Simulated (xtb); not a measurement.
# Ge2PNH8 (SMILES [NH2][GeH2][GeH2][PH2]) at GFN0-xTB

Aim: the energy change on altering one bond length of Ge2PNH8 at GFN0-xTB, from 2 runs. 

Program for the calculation: xtb 6.7.1.

15 further runs of the same task are left out: 15 set aside as unsound or not needed.

**1. The structure to begin with**

Ge2PNH8 has 12 atoms, charge 0, and is taken as a singlet. As SMILES, `[NH2][GeH2][GeH2][PH2]`. Geometry: a GFN2-xTB relaxation, a rough one for these elements and not checked as a minimum. This is one conformer, not always the lowest.

Bond lengths: N1–Ge2 1.821 Å, Ge2–Ge3 2.403 Å, Ge3–P4 2.300 Å, N1–H5 1.011 Å, N1–H6 1.011 Å, Ge2–H7 1.512 Å, Ge2–H8 1.526 Å, Ge3–H9 1.516 Å, Ge3–H10 1.520 Å, P4–H11 1.388 Å, P4–H12 1.389 Å. Some angles: N1–Ge2–Ge3 107.0°, Ge2–Ge3–P4 118.6°, N1–Ge2–H7 103.0°, N1–Ge2–H8 112.9°, Ge3–Ge2–H7 114.5°, Ge3–Ge2–H8 113.9°, Ge2–N1–H5 116.0°, Ge2–N1–H6 116.7°, Ge2–Ge3–H9 110.5°, Ge2–Ge3–H10 109.8°.

**2. Energy and forces at GFN0-xTB**

geom.xyz reads:

```xyz
12

N     -1.16696000     1.29097000    -1.06035000
Ge    -1.13506000     0.46342000     0.56148000
Ge     1.08825000    -0.39293000     0.87124000
P      1.94654000    -1.82825000    -0.70725000
H     -0.43316000     1.96595000    -1.22897000
H     -2.04338000     1.70999000    -1.33909000
H     -2.20155000    -0.59935000     0.42237000
H     -1.61598000     1.36289000     1.69637000
H      1.21686000    -1.06091000     2.22572000
H      2.06746000     0.76022000     1.01913000
H      1.47375000    -1.05495000    -1.75843000
H      0.80323000    -2.61706000    -0.70223000
```

Run with:

```sh
$ xtb geom.xyz -c 0 --uhf 0 --gfn 0 --grad > run.log
```

Log (excerpt; [...] marks lines left out):

```text
* xtb version 6.7.1
[...]
          :  # basis functions                  50          :
[...]
          :  # electrons                        26          :
[...]
 Zeroth order Hamiltonian       ...        0 min,  0.001 sec ( 10.043%)
[...]
         ::                     SUMMARY                     ::
         :::::::::::::::::::::::::::::::::::::::::::::::::::::
         :: total energy             -13.978429023092 Eh    ::
         :: gradient norm              0.026437646155 Eh/a0 ::
         :: HOMO-LUMO gap              5.043805243559 eV    ::
         ::.................................................::
         :: H0 energy                -13.868726521650 Eh    ::
         :: repulsion energy           0.117908585330 Eh    ::
         :: electrostat energy        -0.224316660937 Eh    ::
         :: -> Gsolv                   0.000000000000 Eh    ::
         ::    -> Gsasa                0.000000000000 Eh    ::
         ::    -> Gshift               0.000000000000 Eh    ::
         :: dispersion energy         -0.003294425835 Eh    ::
         :: short-range corr.          0.000000000000 Eh    ::
         :: add. restraining           0.000000000000 Eh    ::
         :: total charge              -0.000000000000 e     ::
         :::::::::::::::::::::::::::::::::::::::::::::::::::::
[...]
        13        2.0000           -0.4098084             -11.1515 (HOMO)
        14                         -0.2244520              -6.1076 (LUMO)
[...]
     #   Z          covCN         q      C6AA      α(0)
     1   7 N        2.553    -1.355    73.292    12.815
     2  32 Ge       3.649     0.647   173.813    23.529
     3  32 Ge       3.759     0.491   176.883    23.717
     4  15 P        2.897     0.015   163.311    22.905
     5   1 H        0.861     0.401     0.476     1.081
     6   1 H        0.861     0.426     0.434     1.032
     7   1 H        0.935    -0.109     5.885     3.793
     8   1 H        0.931    -0.136     7.019     4.143
     9   1 H        0.934    -0.165     8.506     4.560
    10   1 H        0.933    -0.152     7.795     4.365
    11   1 H        0.977    -0.020     3.414     2.887
    12   1 H        0.977    -0.042     3.893     3.083
[...]
     #   Z sym  total        # sym  WBO       # sym  WBO       # sym  WBO
 ---------------------------------------------------------------------------
     1   7 N    3.056 --     2 Ge   1.078     6 H    0.948     5 H    0.946
     2  32 Ge   3.938 --     1 N    1.078     3 Ge   0.901     7 H    0.868
                             8 H    0.861
     3  32 Ge   4.068 --     4 P    1.166     2 Ge   0.901     9 H    0.875
                            10 H    0.868
     4  15 P    3.165 --     3 Ge   1.166    11 H    0.926    12 H    0.925
     5   1 H    0.971 --     1 N    0.946
     6   1 H    0.970 --     1 N    0.948
     7   1 H    0.969 --     2 Ge   0.868
     8   1 H    0.961 --     2 Ge   0.861
     9   1 H    0.968 --     3 Ge   0.875
    10   1 H    0.969 --     3 Ge   0.868
    11   1 H    0.980 --     4 P    0.926
[...]
          | TOTAL ENERGY              -13.978429023092 Eh   |
          | GRADIENT NORM               0.026437646155 Eh/α |
          | HOMO-LUMO GAP               5.043805243559 eV   |
           -------------------------------------------------
[...]
```

Standard error:

```text
normal termination of xtb
```

It took 0.038 s on 1 thread of Intel Xeon Platinum 8259CL at 2.50GHz (Skylake/Cascade Lake), shared host.

**3. The distorted shape**

.CHRG reads:

```
0
```

.UHF reads:

```
0
```

mol.xyz reads:

```xyz
12

N     -1.65654     0.71442    -1.13429
Ge    -1.62464    -0.11313     0.48754
Ge     0.59867    -0.96948     0.79730
P      1.45696    -2.40480    -0.78119
H     -0.92274     1.38940    -1.30291
H     -2.53296     1.13344    -1.41303
H     -2.69113    -1.17590     0.34843
H     -2.10556     0.78634     1.62243
H      0.72728    -1.63746     2.15178
H      2.06746     0.76022     1.01913
H      0.98417    -1.63150    -1.83237
H      0.31365    -3.19361    -0.77617
```

Run with:

```sh
$ xtb mol.xyz --grad --gfn 0 | tee xtb.out
```

Log (excerpt; [...] marks lines left out):

```text
* xtb version 6.7.1
[...]
          :  # basis functions                  50          :
[...]
          :  # electrons                        26          :
[...]
 Zeroth order Hamiltonian       ...        0 min,  0.001 sec (  9.876%)
[...]
         ::                     SUMMARY                     ::
         :::::::::::::::::::::::::::::::::::::::::::::::::::::
         :: total energy             -13.930776736812 Eh    ::
         :: gradient norm              0.044303053973 Eh/a0 ::
         :: HOMO-LUMO gap              3.133548486218 eV    ::
         ::.................................................::
         :: H0 energy                -13.818738715682 Eh    ::
         :: repulsion energy           0.110086442991 Eh    ::
         :: electrostat energy        -0.218517133017 Eh    ::
         :: -> Gsolv                   0.000000000000 Eh    ::
         ::    -> Gsasa                0.000000000000 Eh    ::
         ::    -> Gshift               0.000000000000 Eh    ::
         :: dispersion energy         -0.003607331105 Eh    ::
         :: short-range corr.          0.000000000000 Eh    ::
         :: add. restraining           0.000000000000 Eh    ::
         :: total charge               0.000000000000 e     ::
         :::::::::::::::::::::::::::::::::::::::::::::::::::::
[...]
        13        2.0000           -0.4112953             -11.1919 (HOMO)
        14                         -0.2961395              -8.0584 (LUMO)
[...]
          | TOTAL ENERGY              -13.930776736812 Eh   |
          | GRADIENT NORM               0.044303053973 Eh/α |
          | HOMO-LUMO GAP               3.133548486218 eV   |
           -------------------------------------------------
[...]
```

Standard error:

```text
normal termination of xtb
```

Run time: 0.038 s. Hardware: 1 thread of Intel Xeon Platinum 8259CL at 2.50GHz (Skylake/Cascade Lake), shared host.

**4. Summary of results**

Level: GFN0-xTB.

| quantity | value |
| --- | --- |
| first shape: total energy | -13.97843 Eh |
| first shape: dipole moment | 1.13 D |
| first shape: HOMO energy | -11.15 eV |
| first shape: LUMO energy | -6.11 eV |
| first shape: HOMO–LUMO gap | 5.04 eV |
| first shape: dispersion energy | -8.65 kJ/mol |
| first shape: largest force on an atom | 0.962 eV/Å |
| first shape: mean polarisability (D4 model) | 107.9 bohr³ |
| distorted shape: total energy | -13.93078 Eh |
| distorted shape: dipole moment | 4.84 D |
| distorted shape: HOMO energy | -11.19 eV |
| distorted shape: LUMO energy | -8.06 eV |
| distorted shape: HOMO–LUMO gap | 3.13 eV |
| distorted shape: dispersion energy | -9.47 kJ/mol |
| distorted shape: largest force on an atom | 1.776 eV/Å |
| distorted shape: mean polarisability (D4 model) | 115.6 bohr³ |
| energy change with the Ge3–H10 bond stretched from 1.520 to 2.280 Å | 1.297 eV |

What this shows: With the Ge3–H10 bond stretched from 1.520 to 2.280 Å the energy rises by 1.30 eV (30 kcal/mol). The first shape isn't relaxed at this level, so the change isn't measured from a minimum. The largest force (first shape) is 0.96 eV/Å: the shape isn't a stationary point for this species at this level.
